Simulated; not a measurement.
# ScPt3: the cost of one run

Computed with an electronic-structure code (DFT PBE, scalar-relativistic, plane waves, PAW, unless a step's input says otherwise).

1 further run of the same task is left out (set aside as unsound or not needed).

### Step 1. The starting structure

The structure is cubic, space group Pm-3m (No. 221). The conventional cell has a = 3.954 Å, b = 3.954 Å, c = 3.954 Å, α = 90.00°, β = 90.00°, γ = 90.00°. Around Sc (site symmetry m-3m) lie 12 Pt at 2.80 Å. Around Pt (site symmetry 4/mmm) lie 4 Sc at 2.80 Å and 8 Pt at 2.80 Å.

Structure file:

```cif
data_structure
_symmetry_space_group_name_H-M 'P 1'
_symmetry_Int_Tables_number 1
_cell_length_a 3.9540
_cell_length_b 3.9540
_cell_length_c 3.9540
_cell_angle_alpha 90.000
_cell_angle_beta 90.000
_cell_angle_gamma 90.000
_cell_volume 61.82
loop_
_atom_site_label
_atom_site_type_symbol
_atom_site_fract_x
_atom_site_fract_y
_atom_site_fract_z
_atom_site_occupancy
Sc1 Sc 0.00000 0.00000 0.00000 1
Pt1 Pt 0.00000 0.50000 0.50000 1
Pt2 Pt 0.50000 0.00000 0.50000 1
Pt3 Pt 0.50000 0.50000 0.00000 1
```

The structure comes from the Crystallography Open Database.

### Step 2. A change within the space group

The change: strain xx, yy, zz, yz, xz, xy = -0.5, -0.5, -0.5, +0.0, +0.0, +0.0 %.

Input file input.yaml:

```yaml
crystal:
  lattice:
    - [3.93466494, 0.0, 0.0]
    - [0.0, 3.93466494, 0.0]
    - [0.0, 0.0, 3.93466494]
  atoms:
    - { symbol: Sc, position: [0.0, 0.0, 0.0] }
    - { symbol: Pt, position: [0.0, 0.5, 0.5] }
    - { symbol: Pt, position: [0.5, 0.0, 0.5] }
    - { symbol: Pt, position: [0.5, 0.5, 0.0] }
basis:
  ecutwfc: 420
kpoints:
  mp_grid: { grid: [10, 10, 10] }
hamiltonian:
  xc: pbe
scf:
  occupations: { method: gaussian, width: 0.1 }
output:
  forces: true
  stress: true
  eigenvalues: true
  populations: true
```

Launch:

```sh
$ dft run input.yaml --threads 1 --pin off --max-ram 1331MiB --backend cpu --events-out ev --progress --plain --runs-dir out
```

**Question.** How long does this run take on 1 thread of an x86-64 CPU, shared host, and how much memory does it need?

About 16 s, with a peak of 0.41 GiB.
